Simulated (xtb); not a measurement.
**GFN2-xTB run of CH6AlF2N (SMILES [NH3+][AlH2-][CH](F)F)**

What is the vertical ionisation energy of CH6AlF2N at GFN2-xTB? 

Program for the calculation: xtb 6.7.1.

16 further runs of the same task are left out: 16 set aside as unsound or not needed.

**1. Starting point**

The species is CH6AlF2N (11 atoms), meant as a singlet with charge 0. SMILES: `[NH3+][AlH2-][CH](F)F`. The shape comes from GFN2-xTB, which is rough for such elements, and wasn't checked as a minimum. This is one conformer, not always the lowest.

Bond lengths: N1–Al2 2.045 Å, Al2–C3 2.062 Å, C3–F4 1.423 Å, C3–F5 1.383 Å, N1–H6 1.021 Å, N1–H7 1.022 Å, N1–H8 1.017 Å, Al2–H9 1.545 Å, Al2–H10 1.544 Å, C3–H11 1.098 Å. Some angles: N1–Al2–C3 91.4°, Al2–C3–F4 81.6°, Al2–C3–F5 115.1°, F4–C3–F5 102.7°, N1–Al2–H9 103.3°, N1–Al2–H10 102.8°, C3–Al2–H9 113.6°, C3–Al2–H10 115.9°, Al2–N1–H6 109.1°, Al2–N1–H7 107.7°.

**2. Energy and gradient at GFN2-xTB**

Input file .CHRG:

```
0
```

Input file .UHF:

```
0
```

Input file coord:

```
$coord angs
    -1.1809700     0.2837500     0.7521600  N
     0.8622800     0.2590800     0.6685600  Al
     0.8263300    -0.2822300    -1.3204200  C
     0.3548400    -1.5038100    -0.7642100  F
    -0.2692300     0.1707900    -2.0328600  F
    -1.5273600    -0.6766500     0.7328600  H
    -1.5206200     0.7462700    -0.0936200  H
    -1.5888100     0.7552500     1.5558400  H
     1.2439900    -0.8985600     1.6173200  H
     1.2343300     1.7288300     0.9598000  H
     1.5652200    -0.5827400    -2.0754400  H
$end
```

Run with:

```console
$ xtb --gfn 2 --grad -P 1 -- coord | tee out.txt
```

The log of the run (excerpt; [...] marks lines left out):

```text
* xtb version 6.7.1
[...]
          :  # basis functions                  32          :
[...]
          :  # electrons                        32          :
[...]
          :  Hamiltonian                  GFN2-xTB          :
[...]
          :  net charge                          0          :
          :  unpaired electrons                  0          :
[...]
   *** convergence criteria satisfied after 12 iterations ***
[...]
         ::                     SUMMARY                     ::
         :::::::::::::::::::::::::::::::::::::::::::::::::::::
         :: total energy             -18.660298133035 Eh    ::
         :: gradient norm              0.000399666112 Eh/a0 ::
         :: HOMO-LUMO gap              5.821401918531 eV    ::
         ::.................................................::
         :: SCC energy               -18.762894481899 Eh    ::
         :: -> isotropic ES            0.063755966211 Eh    ::
         :: -> anisotropic ES          0.009124312151 Eh    ::
         :: -> anisotropic XC         -0.007133244313 Eh    ::
         :: -> dispersion             -0.005619290850 Eh    ::
         :: repulsion energy           0.102596348864 Eh    ::
         :: add. restraining           0.000000000000 Eh    ::
         :: total charge               0.000000000000 e     ::
         :::::::::::::::::::::::::::::::::::::::::::::::::::::
[...]
        16        2.0000           -0.3815547             -10.3826 (HOMO)
        17                         -0.1676222              -4.5612 (LUMO)
[...]
     #   Z          covCN         q      C6AA      α(0)
     1   7 N        3.334    -0.297    27.634     7.808
     2  13 Al       3.721     0.321    94.421    19.801
     3   6 C        3.309     0.129    23.415     7.728
     4   9 F        1.156    -0.229    11.530     4.012
     5   9 F        0.787    -0.268    11.963     4.086
     6   1 H        0.860     0.229     0.968     1.541
     7   1 H        0.860     0.233     0.950     1.527
     8   1 H        0.860     0.203     1.089     1.634
     9   1 H        0.882    -0.169     8.753     4.631
    10   1 H        0.882    -0.192    10.288     5.021
    11   1 H        0.923     0.038     2.470     2.458
[...]
     #   Z sym  total        # sym  WBO       # sym  WBO       # sym  WBO
 ---------------------------------------------------------------------------
     1   7 N    3.394 --     8 H    0.940     6 H    0.921     7 H    0.918
                             2 Al   0.566
     2  13 Al   3.392 --     9 H    0.885    10 H    0.873     3 C    0.710
                             1 N    0.566     4 F    0.238
     3   6 C    3.513 --    11 H    0.959     5 F    0.925     4 F    0.857
                             2 Al   0.710
     4   9 F    1.153 --     3 C    0.857     2 Al   0.238
     5   9 F    1.027 --     3 C    0.925
     6   1 H    0.947 --     1 N    0.921
     7   1 H    0.945 --     1 N    0.918
     8   1 H    0.959 --     1 N    0.940
     9   1 H    0.972 --     2 Al   0.885
    10   1 H    0.963 --     2 Al   0.873
[...]
molecular dipole:
                 x           y           z       tot (Debye)
 q only:       -1.304       0.436       0.881
   full:       -1.605       0.253       0.688       4.484
molecular quadrupole (traceless):
[...]
          | TOTAL ENERGY              -18.660298133035 Eh   |
          | GRADIENT NORM               0.000399666112 Eh/α |
          | HOMO-LUMO GAP               5.821401918531 eV   |
           -------------------------------------------------
[...]
```

Standard error:

```text
normal termination of xtb
```

Wall time 0.042 s (1 thread of Intel Xeon Platinum 8259CL at 2.50GHz (Skylake/Cascade Lake), shared host).

**3. The doublet cation, same level**

Input file detailed.inp:

```
$chrg 1
$spin 1
$end
```

Input file input.xyz:

```xyz
11

N     -1.18097     0.28375     0.75216
Al     0.86228     0.25908     0.66856
C      0.82633    -0.28223    -1.32042
F      0.35484    -1.50381    -0.76421
F     -0.26923     0.17079    -2.03286
H     -1.52736    -0.67665     0.73286
H     -1.52062     0.74627    -0.09362
H     -1.58881     0.75525     1.55584
H      1.24399    -0.89856     1.61732
H      1.23433     1.72883     0.95980
H      1.56522    -0.58274    -2.07544
```

Run with:

```console
$ xtb --gfn 2 --input detailed.inp --grad --json -- input.xyz | tee xtb.out
```

The log of the run (excerpt; [...] marks lines left out):

```text
* xtb version 6.7.1
[...]
          :  # basis functions                  32          :
[...]
          :  # electrons                        31          :
[...]
          :  Hamiltonian                  GFN2-xTB          :
[...]
          :  net charge                          1          :
          :  unpaired electrons                  1          :
[...]
   *** convergence criteria satisfied after 18 iterations ***
[...]
         ::                     SUMMARY                     ::
         :::::::::::::::::::::::::::::::::::::::::::::::::::::
         :: total energy             -18.164166885614 Eh    ::
         :: gradient norm              0.066118097548 Eh/a0 ::
         :: HOMO-LUMO gap              5.423072286905 eV    ::
         ::.................................................::
         :: SCC energy               -18.266763234478 Eh    ::
         :: -> isotropic ES            0.140031717415 Eh    ::
         :: -> anisotropic ES         -0.004558470487 Eh    ::
         :: -> anisotropic XC         -0.003759032576 Eh    ::
         :: -> dispersion             -0.004242366915 Eh    ::
         :: repulsion energy           0.102596348864 Eh    ::
         :: add. restraining           0.000000000000 Eh    ::
         :: total charge               1.000000000000 e     ::
         :::::::::::::::::::::::::::::::::::::::::::::::::::::
[...]
        16        1.3895           -0.6113332             -16.6352 (HOMO)
        17                         -0.4120389             -11.2121 (LUMO)
[...]
molecular dipole:
                 x           y           z       tot (Debye)
 q only:        0.039       0.606       1.047
   full:       -0.089       0.539       0.978       2.848
molecular quadrupole (traceless):
[...]
          | TOTAL ENERGY              -18.164166885614 Eh   |
          | GRADIENT NORM               0.066118097548 Eh/α |
          | HOMO-LUMO GAP               5.423072286905 eV   |
           -------------------------------------------------
[...]
```

Standard error:

```text
normal termination of xtb
```

Wall time 0.046 s (1 thread of Intel Xeon Platinum 8259CL at 2.50GHz (Skylake/Cascade Lake), shared host).

**4. What came out**

At GFN2-xTB:

| quantity | value |
| --- | --- |
| singlet CH6AlF2N: total energy | -18.66030 Eh |
| singlet CH6AlF2N: dipole moment | 4.48 D |
| singlet CH6AlF2N: HOMO energy | -10.38 eV |
| singlet CH6AlF2N: LUMO energy | -4.56 eV |
| singlet CH6AlF2N: HOMO–LUMO gap | 5.82 eV |
| singlet CH6AlF2N: dispersion energy | -14.75 kJ/mol |
| singlet CH6AlF2N: largest force on an atom | 0.012 eV/Å |
| singlet CH6AlF2N: mean polarisability (D4 model) | 60.2 bohr³ |
| doublet cation: total energy | -18.16417 Eh |
| doublet cation: HOMO energy (partly filled) | -16.64 eV |
| doublet cation: LUMO energy | -11.21 eV |
| doublet cation: dispersion energy | -11.14 kJ/mol |
| doublet cation: largest force on an atom | 2.283 eV/Å |
| doublet cation: mean polarisability (D4 model) | 53.8 bohr³ |
| vertical ionisation energy (to the doublet cation) | 13.500 eV |

Removing an electron at fixed nuclei costs 13.50 eV (311 kcal/mol). No empirical shift is applied, and without it xTB methods put this difference several eV too high.
